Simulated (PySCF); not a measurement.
# C4H3F3: core binding energies at several levels of theory, part 2 of 4

PySCF 2.14.0. Atoms count from 0.

### Step 5. Core-electron binding energies: PBE0, X2C

Job settings and geometry (Å):

```
{"job": {"kind": "xps", "xc": "PBE0"}, "charge": 0, "multiplicity": 1}
C      1.922493     1.312233    -0.148520
C      1.117741     0.418130    -0.268492
C      0.136732    -0.651060    -0.411701
F      0.075519    -1.094321    -1.705614
C     -1.267136    -0.199579    -0.015952
F     -2.099235    -1.251265    -0.097618
F     -1.249002     0.232761     1.256919
H      2.642574     2.103213    -0.040084
H      0.402010    -1.501333     0.242556
H     -1.635638     0.606163    -0.674251
```

Method: delta-SCF UKS PBE0, pcX-2 on the ionised atom, pcseg-1 elsewhere, spin-free X2C.

The program printed:

```text
ground state, core basis on atom 0 (C), 144 functions
  cycle   1  E = -453.33267188  |g| = 7.65e-01
  cycle   2  E = -453.21684594  |g| = 1.13e+00
  cycle   3  E = -453.43489379  |g| = 1.45e-01
  cycle   4  E = -453.43820161  |g| = 8.93e-02
  cycle   5  E = -453.44008467  |g| = 1.60e-02
  cycle   6  E = -453.44013967  |g| = 3.56e-03
  cycle   7  E = -453.44014287  |g| = 1.02e-03
  cycle   8  E = -453.44014332  |g| = 2.09e-04
  E(ground) = -453.43951149 Eh
hole in C 1s of atom 0
  cycle   1  E = -442.18801583  |g| = 1.51e+00
  cycle   2  E = -441.46674911  |g| = 1.79e+00
  cycle   3  E = -442.59923864  |g| = 5.74e-01
  cycle   4  E = -442.71203023  |g| = 2.68e-01
  cycle   5  E = -442.74531917  |g| = 6.88e-02
  cycle   6  E = -442.74733324  |g| = 2.06e-02
  cycle   7  E = -442.74756831  |g| = 8.71e-03
  cycle   8  E = -442.74768098  |g| = 5.18e-03
  cycle   9  E = -442.74778470  |g| = 2.45e-03
  cycle  10  E = -442.74781029  |g| = 1.44e-03
  cycle  11  E = -442.74781084  |g| = 4.21e-04
  E(ion) = -442.74715218 Eh   <S^2> = 0.8030   hole on atom = 1.000   binding energy = 290.954 eV
ground state, core basis on atom 1 (C), 144 functions
  cycle   1  E = -453.44194060  |g| = 6.26e-02
  cycle   2  E = -453.44139152  |g| = 5.32e-02
  cycle   3  E = -453.44159217  |g| = 4.47e-02
  cycle   4  E = -453.44208704  |g| = 1.73e-03
  cycle   5  E = -453.44208839  |g| = 2.68e-04
  E(ground) = -453.44149876 Eh
hole in C 1s of atom 1
  cycle   1  E = -442.18963710  |g| = 1.52e+00
  cycle   2  E = -441.46935788  |g| = 1.84e+00
  cycle   3  E = -442.53838524  |g| = 6.84e-01
  cycle   4  E = -442.71228876  |g| = 2.33e-01
  cycle   5  E = -442.73978606  |g| = 4.57e-02
  cycle   6  E = -442.74089108  |g| = 1.38e-02
  cycle   7  E = -442.74106799  |g| = 8.13e-03
  cycle   8  E = -442.74117848  |g| = 4.84e-03
  cycle   9  E = -442.74128790  |g| = 2.14e-03
  cycle  10  E = -442.74130167  |g| = 1.22e-03
  cycle  11  E = -442.74130259  |g| = 3.52e-04
  E(ion) = -442.74067358 Eh   <S^2> = 0.8054   hole on atom = 1.000   binding energy = 291.184 eV
ground state, core basis on atom 2 (C), 144 functions
  cycle   1  E = -453.44277668  |g| = 6.25e-02
  cycle   2  E = -453.44273140  |g| = 3.09e-02
  cycle   3  E = -453.44280841  |g| = 2.37e-02
  cycle   4  E = -453.44290527  |g| = 5.17e-03
  cycle   5  E = -453.44291081  |g| = 1.36e-03
  cycle   6  E = -453.44291094  |g| = 1.48e-04
  E(ground) = -453.44241560 Eh
hole in C 1s of atom 2
  cycle   1  E = -442.09071010  |g| = 1.52e+00
  cycle   2  E = -441.14883833  |g| = 2.00e+00
  cycle   3  E = -442.50309468  |g| = 5.23e-01
  cycle   4  E = -442.56041179  |g| = 3.78e-01
  cycle   5  E = -442.62959421  |g| = 8.22e-02
  cycle   6  E = -442.63271873  |g| = 2.37e-02
  cycle   7  E = -442.63292498  |g| = 7.30e-03
  cycle   8  E = -442.63294996  |g| = 2.05e-03
  cycle   9  E = -442.63295489  |g| = 1.02e-03
  cycle  10  E = -442.63295665  |g| = 6.23e-04
  cycle  11  E = -442.63295671  |g| = 3.00e-04
  E(ion) = -442.63252275 Eh   <S^2> = 0.7645   hole on atom = 1.000   binding energy = 294.152 eV
ground state, core basis on atom 3 (F), 144 functions
  cycle   1  E = -453.48701253  |g| = 1.12e-01
  cycle   2  E = -453.48671702  |g| = 6.07e-02
  cycle   3  E = -453.48684958  |g| = 5.22e-02
  cycle   4  E = -453.48724591  |g| = 9.95e-03
  cycle   5  E = -453.48727066  |g| = 9.54e-04
  cycle   6  E = -453.48726981  |g| = 2.37e-04
  E(ground) = -453.48670565 Eh
hole in F 1s of atom 3
  cycle   1  E = -427.14375679  |g| = 2.60e+00
  cycle   2  E = -426.95617835  |g| = 2.16e+00
  cycle   3  E = -427.87846049  |g| = 5.94e-01
  cycle   4  E = -427.91114564  |g| = 5.05e-01
  cycle   5  E = -428.04071714  |g| = 1.11e-01
  cycle   6  E = -428.04659160  |g| = 3.10e-02
  cycle   7  E = -428.04698243  |g| = 8.33e-03
  cycle   8  E = -428.04700685  |g| = 2.08e-03
  cycle   9  E = -428.04700810  |g| = 5.28e-04
  cycle  10  E = -428.04700917  |g| = 2.16e-04
  E(ion) = -428.04662335 Eh   <S^2> = 0.7560   hole on atom = 1.000   binding energy = 692.260 eV
ground state, core basis on atom 4 (C), 144 functions
  cycle   1  E = -453.44494730  |g| = 8.58e-02
  cycle   2  E = -453.44426950  |g| = 9.14e-02
  cycle   3  E = -453.44555322  |g| = 1.93e-02
  cycle   4  E = -453.44558906  |g| = 1.08e-02
  cycle   5  E = -453.44561779  |g| = 1.49e-03
  cycle   6  E = -453.44561884  |g| = 2.13e-04
  E(ground) = -453.44491588 Eh
hole in C 1s of atom 4
  cycle   1  E = -442.04422387  |g| = 1.51e+00
  cycle   2  E = -437.79590681  |g| = 3.02e+00
  cycle   3  E = -442.33567744  |g| = 6.87e-01
  cycle   4  E = -442.53521057  |g| = 3.53e-01
  cycle   5  E = -442.57093666  |g| = 1.35e-01
  cycle   6  E = -442.57562692  |g| = 6.95e-02
  cycle   7  E = -442.57782110  |g| = 1.92e-02
  cycle   8  E = -442.57797731  |g| = 6.45e-03
  cycle   9  E = -442.57799997  |g| = 3.04e-03
  cycle  10  E = -442.57800454  |g| = 1.24e-03
  cycle  11  E = -442.57800679  |g| = 6.21e-04
  cycle  12  E = -442.57800710  |g| = 1.64e-04
  E(ion) = -442.57737251 Eh   <S^2> = 0.7659   hole on atom = 1.000   binding energy = 295.721 eV
ground state, core basis on atom 5 (F), 144 functions
  cycle   1  E = -453.48669303  |g| = 1.11e-01
  cycle   2  E = -453.48650492  |g| = 5.27e-02
  cycle   3  E = -453.48659624  |g| = 4.69e-02
  cycle   4  E = -453.48690210  |g| = 1.86e-03
  cycle   5  E = -453.48690148  |g| = 7.03e-04
  cycle   6  E = -453.48690259  |g| = 1.13e-04
  E(ground) = -453.48634067 Eh
hole in F 1s of atom 5
  cycle   1  E = -427.13217247  |g| = 2.59e+00
  cycle   2  E = -426.96146569  |g| = 2.15e+00
  cycle   3  E = -427.92695842  |g| = 4.83e-01
  cycle   4  E = -427.96940463  |g| = 3.60e-01
  cycle   5  E = -428.01939221  |g| = 1.15e-01
  cycle   6  E = -428.02521895  |g| = 4.05e-02
  cycle   7  E = -428.02589215  |g| = 1.18e-02
  cycle   8  E = -428.02595081  |g| = 1.37e-03
  cycle   9  E = -428.02595099  |g| = 4.32e-04
  E(ion) = -428.02534008 Eh   <S^2> = 0.7554   hole on atom = 1.000   binding energy = 692.829 eV
ground state, core basis on atom 6 (F), 144 functions
  cycle   1  E = -453.48610045  |g| = 1.27e-01
  cycle   2  E = -453.48520759  |g| = 1.04e-01
  cycle   3  E = -453.48657902  |g| = 4.38e-02
  cycle   4  E = -453.48685582  |g| = 1.11e-02
  cycle   5  E = -453.48688490  |g| = 1.46e-03
  cycle   6  E = -453.48688457  |g| = 4.48e-04
  E(ground) = -453.48618536 Eh
hole in F 1s of atom 6
  cycle   1  E = -427.13002209  |g| = 2.59e+00
  cycle   2  E = -427.17486265  |g| = 2.04e+00
  cycle   3  E = -427.97278836  |g| = 4.00e-01
  cycle   4  E = -427.97936258  |g| = 3.43e-01
  cycle   5  E = -428.02091589  |g| = 6.04e-02
  cycle   6  E = -428.02242641  |g| = 2.61e-02
  cycle   7  E = -428.02273362  |g| = 4.08e-03
  cycle   8  E = -428.02274146  |g| = 8.54e-04
  cycle   9  E = -428.02274253  |g| = 3.44e-04
  E(ion) = -428.02226666 Eh   <S^2> = 0.7554   hole on atom = 1.000   binding energy = 692.909 eV
```

Run time: 49 s. Hardware: 1 thread of Intel Xeon Platinum 8488C, shared host; peak memory 0.55 GiB.

Binding energies by hole, beside the orbital energy of the ground state; the difference holds orbital relaxation and, for a density functional, its self-interaction error:

```
     hole  stands for                     environment  ΔSCF (eV)  −ε (eV)   ⟨S²⟩
C1s on C0          C0          terminal alkyne carbon     290.95    279.2  0.803
C1s on C1          C1                   alkyne carbon     291.18    279.2  0.805
C1s on C2          C2  propargylic sp3 CH bonded to F     294.15    281.9  0.765
F1s on F3          F3       fluorine on an sp3 carbon     692.26    675.1  0.756
C1s on C4          C4            sp3 CH bonded to 2 F     295.72    283.3  0.766
F1s on F5          F5         fluorine of a CF2 group     692.83    675.4  0.755
F1s on F6          F6         fluorine of a CF2 group     692.91    675.4  0.755
```

### Step 6. Core-electron binding energies: PBE, X2C

The job, as its differences from that of step 5:

```diff
@@ -1,2 +1,2 @@
-{"job": {"kind": "xps", "xc": "PBE0"}, "charge": 0, "multiplicity": 1}
+{"job": {"kind": "xps", "xc": "PBE"}, "charge": 0, "multiplicity": 1}
 C      1.922493     1.312233    -0.148520
```

Level: delta-SCF UKS PBE, pcX-2 on the ionised atom, pcseg-1 elsewhere, spin-free X2C.

The program printed:

```text
ground state, core basis on atom 0 (C), 144 functions
  cycle   1  E = -453.33674985  |g| = 7.54e-01
  cycle   2  E = -453.08134935  |g| = 1.42e+00
  cycle   3  E = -453.42167005  |g| = 2.73e-01
  cycle   4  E = -453.43574493  |g| = 1.50e-01
  cycle   5  E = -453.44103397  |g| = 3.17e-02
  cycle   6  E = -453.44127043  |g| = 7.07e-03
  cycle   7  E = -453.44127954  |g| = 3.16e-03
  cycle   8  E = -453.44128127  |g| = 7.51e-04
  cycle   9  E = -453.44128197  |g| = 1.17e-04
  E(ground) = -453.44051516 Eh
hole in C 1s of atom 0
  cycle   1  E = -442.20674561  |g| = 1.52e+00
  cycle   2  E = -438.33539967  |g| = 2.91e+00
  cycle   3  E = -442.32215043  |g| = 1.01e+00
  cycle   4  E = -442.46693573  |g| = 8.25e-01
  cycle   5  E = -442.70104679  |g| = 3.79e-01
  cycle   6  E = -442.76356822  |g| = 9.00e-02
  cycle   7  E = -442.76713103  |g| = 4.04e-02
  cycle   8  E = -442.76770139  |g| = 8.51e-03
  cycle   9  E = -442.76773643  |g| = 3.71e-03
  cycle  10  E = -442.76774215  |g| = 1.98e-03
  cycle  11  E = -442.76774585  |g| = 6.69e-04
  cycle  12  E = -442.76774653  |g| = 3.30e-04
  E(ion) = -442.76695534 Eh   <S^2> = 0.7811   hole on atom = 1.000   binding energy = 290.442 eV
ground state, core basis on atom 1 (C), 144 functions
  cycle   1  E = -453.44264911  |g| = 7.79e-02
  cycle   2  E = -453.44059498  |g| = 9.52e-02
  cycle   3  E = -453.44107499  |g| = 8.38e-02
  cycle   4  E = -453.44285053  |g| = 8.72e-03
  cycle   5  E = -453.44286955  |g| = 1.26e-03
  cycle   6  E = -453.44286853  |g| = 3.46e-04
  E(ground) = -453.44216932 Eh
hole in C 1s of atom 1
  cycle   1  E = -442.20735683  |g| = 1.53e+00
  cycle   2  E = -440.60230919  |g| = 2.34e+00
  cycle   3  E = -442.56889625  |g| = 6.96e-01
  cycle   4  E = -442.68425715  |g| = 4.26e-01
  cycle   5  E = -442.74581534  |g| = 1.58e-01
  cycle   6  E = -442.75825147  |g| = 6.19e-02
  cycle   7  E = -442.75956813  |g| = 2.60e-02
  cycle   8  E = -442.75988622  |g| = 4.20e-03
  cycle   9  E = -442.75990317  |g| = 2.64e-03
  cycle  10  E = -442.75990906  |g| = 1.55e-03
  cycle  11  E = -442.75991221  |g| = 7.34e-04
  cycle  12  E = -442.75991284  |g| = 2.20e-04
  E(ion) = -442.75916265 Eh   <S^2> = 0.7816   hole on atom = 1.000   binding energy = 290.699 eV
ground state, core basis on atom 2 (C), 144 functions
  cycle   1  E = -453.44316891  |g| = 7.77e-02
  cycle   2  E = -453.44278986  |g| = 5.58e-02
  cycle   3  E = -453.44295189  |g| = 4.72e-02
  cycle   4  E = -453.44330213  |g| = 1.33e-02
  cycle   5  E = -453.44334194  |g| = 4.31e-03
  cycle   6  E = -453.44334571  |g| = 4.61e-04
  E(ground) = -453.44273617 Eh
hole in C 1s of atom 2
  cycle   1  E = -442.11139902  |g| = 1.53e+00
  cycle   2  E = -439.50802315  |g| = 2.77e+00
  cycle   3  E = -442.30203738  |g| = 8.55e-01
  cycle   4  E = -442.46900988  |g| = 6.33e-01
  cycle   5  E = -442.61467991  |g| = 2.83e-01
  cycle   6  E = -442.64803380  |g| = 1.44e-01
  cycle   7  E = -442.65602052  |g| = 2.77e-02
  cycle   8  E = -442.65635548  |g| = 6.90e-03
  cycle   9  E = -442.65636778  |g| = 3.74e-03
  cycle  10  E = -442.65637231  |g| = 9.07e-04
  cycle  11  E = -442.65637330  |g| = 2.84e-04
  E(ion) = -442.65584507 Eh   <S^2> = 0.7614   hole on atom = 1.000   binding energy = 293.526 eV
ground state, core basis on atom 3 (F), 144 functions
  cycle   1  E = -453.48760219  |g| = 1.41e-01
  cycle   2  E = -453.48635527  |g| = 1.04e-01
  cycle   3  E = -453.48652929  |g| = 9.68e-02
  cycle   4  E = -453.48778997  |g| = 2.79e-02
  cycle   5  E = -453.48799253  |g| = 2.17e-03
  cycle   6  E = -453.48799218  |g| = 8.62e-04
  cycle   7  E = -453.48799292  |g| = 2.37e-04
  E(ground) = -453.48728807 Eh
hole in F 1s of atom 3
  cycle   1  E = -427.15310254  |g| = 2.61e+00
  cycle   2  E = -426.04781011  |g| = 2.68e+00
  cycle   3  E = -427.43006743  |g| = 1.09e+00
  cycle   4  E = -427.70638787  |g| = 7.98e-01
  cycle   5  E = -427.98520942  |g| = 3.77e-01
  cycle   6  E = -428.05636644  |g| = 9.35e-02
  cycle   7  E = -428.05936274  |g| = 4.42e-02
  cycle   8  E = -428.06005854  |g| = 7.82e-03
  cycle   9  E = -428.06007969  |g| = 2.71e-03
  cycle  10  E = -428.06008195  |g| = 1.40e-03
  cycle  11  E = -428.06008281  |g| = 4.00e-04
  E(ion) = -428.05962589 Eh   <S^2> = 0.7549   hole on atom = 1.000   binding energy = 691.922 eV
ground state, core basis on atom 4 (C), 144 functions
  cycle   1  E = -453.44547589  |g| = 9.18e-02
  cycle   2  E = -453.44396245  |g| = 1.12e-01
  cycle   3  E = -453.44578825  |g| = 3.83e-02
  cycle   4  E = -453.44586408  |g| = 2.71e-02
  cycle   5  E = -453.44604847  |g| = 3.54e-03
  cycle   6  E = -453.44605087  |g| = 6.97e-04
  cycle   7  E = -453.44605161  |g| = 2.33e-04
  E(ground) = -453.44517587 Eh
hole in C 1s of atom 4
  cycle   1  E = -442.06715791  |g| = 1.52e+00
  cycle   2  E = -434.24267241  |g| = 3.61e+00
  cycle   3  E = -433.99922598  |g| = 3.58e+00
  cycle   4  E = -442.45003950  |g| = 6.25e-01
  cycle   5  E = -442.40115324  |g| = 7.62e-01
  cycle   6  E = -442.59819207  |g| = 1.18e-01
  cycle   7  E = -442.59325898  |g| = 1.43e-01
  cycle   8  E = -442.60179515  |g| = 6.55e-02
  cycle   9  E = -442.60369931  |g| = 5.09e-03
  cycle  10  E = -442.60370927  |g| = 2.37e-03
  cycle  11  E = -442.60371105  |g| = 6.13e-04
  cycle  12  E = -442.60371089  |g| = 1.31e-04
  E(ion) = -442.60292332 Eh   <S^2> = 0.7624   hole on atom = 1.000   binding energy = 295.033 eV
ground state, core basis on atom 5 (F), 144 functions
  cycle   1  E = -453.48718067  |g| = 1.40e-01
  cycle   2  E = -453.48633227  |g| = 8.89e-02
  cycle   3  E = -453.48634746  |g| = 8.88e-02
  cycle   4  E = -453.48748196  |g| = 7.52e-03
  cycle   5  E = -453.48749081  |g| = 2.85e-03
  cycle   6  E = -453.48749112  |g| = 1.35e-03
  cycle   7  E = -453.48749270  |g| = 1.03e-04
  E(ground) = -453.48682817 Eh
hole in F 1s of atom 5
  cycle   1  E = -427.14093231  |g| = 2.61e+00
  cycle   2  E = -425.05679874  |g| = 2.83e+00
  cycle   3  E = -426.70387406  |g| = 1.51e+00
  cycle   4  E = -427.91923841  |g| = 5.17e-01
  cycle   5  E = -427.75749066  |g| = 7.24e-01
  cycle   6  E = -428.02890030  |g| = 1.49e-01
  cycle   7  E = -428.03819860  |g| = 4.34e-02
  cycle   8  E = -428.03885871  |g| = 1.54e-02
  cycle   9  E = -428.03891883  |g| = 7.32e-03
  cycle  10  E = -428.03893923  |g| = 6.61e-04
  cycle  11  E = -428.03893941  |g| = 1.90e-04
  E(ion) = -428.03819260 Eh   <S^2> = 0.7544   hole on atom = 1.000   binding energy = 692.493 eV
ground state, core basis on atom 6 (F), 144 functions
  cycle   1  E = -453.48690897  |g| = 1.47e-01
  cycle   2  E = -453.48494200  |g| = 1.29e-01
  cycle   3  E = -453.48618451  |g| = 9.09e-02
  cycle   4  E = -453.48730279  |g| = 3.15e-02
  cycle   5  E = -453.48754880  |g| = 3.40e-03
  cycle   6  E = -453.48755056  |g| = 1.28e-03
  cycle   7  E = -453.48755122  |g| = 9.66e-05
  E(ground) = -453.48666076 Eh
hole in F 1s of atom 6
  cycle   1  E = -427.13920045  |g| = 2.61e+00
  cycle   2  E = -425.15876952  |g| = 2.81e+00
  cycle   3  E = -426.76098541  |g| = 1.48e+00
  cycle   4  E = -427.90233279  |g| = 5.42e-01
  cycle   5  E = -427.77129364  |g| = 7.03e-01
  cycle   6  E = -428.02557707  |g| = 1.53e-01
  cycle   7  E = -428.03522017  |g| = 4.72e-02
  cycle   8  E = -428.03598927  |g| = 1.65e-02
  cycle   9  E = -428.03605813  |g| = 7.47e-03
  cycle  10  E = -428.03608091  |g| = 7.60e-04
  cycle  11  E = -428.03608066  |g| = 4.56e-04
  E(ion) = -428.03550618 Eh   <S^2> = 0.7544   hole on atom = 1.000   binding energy = 692.561 eV
```

Wall time 25 s (1 thread of Intel Xeon Platinum 8488C, shared host); peak memory 0.55 GiB.

The holes in one table. −ε is the ground-state orbital energy:

```
     hole  stands for                     environment  ΔSCF (eV)  −ε (eV)   ⟨S²⟩
C1s on C0          C0          terminal alkyne carbon     290.44    269.8  0.781
C1s on C1          C1                   alkyne carbon     290.70    269.8  0.782
C1s on C2          C2  propargylic sp3 CH bonded to F     293.53    272.5  0.761
F1s on F3          F3       fluorine on an sp3 carbon     691.92    661.0  0.755
C1s on C4          C4            sp3 CH bonded to 2 F     295.03    273.8  0.762
F1s on F5          F5         fluorine of a CF2 group     692.49    661.3  0.754
F1s on F6          F6         fluorine of a CF2 group     692.56    661.3  0.754
```

[end of part 2 of 4]
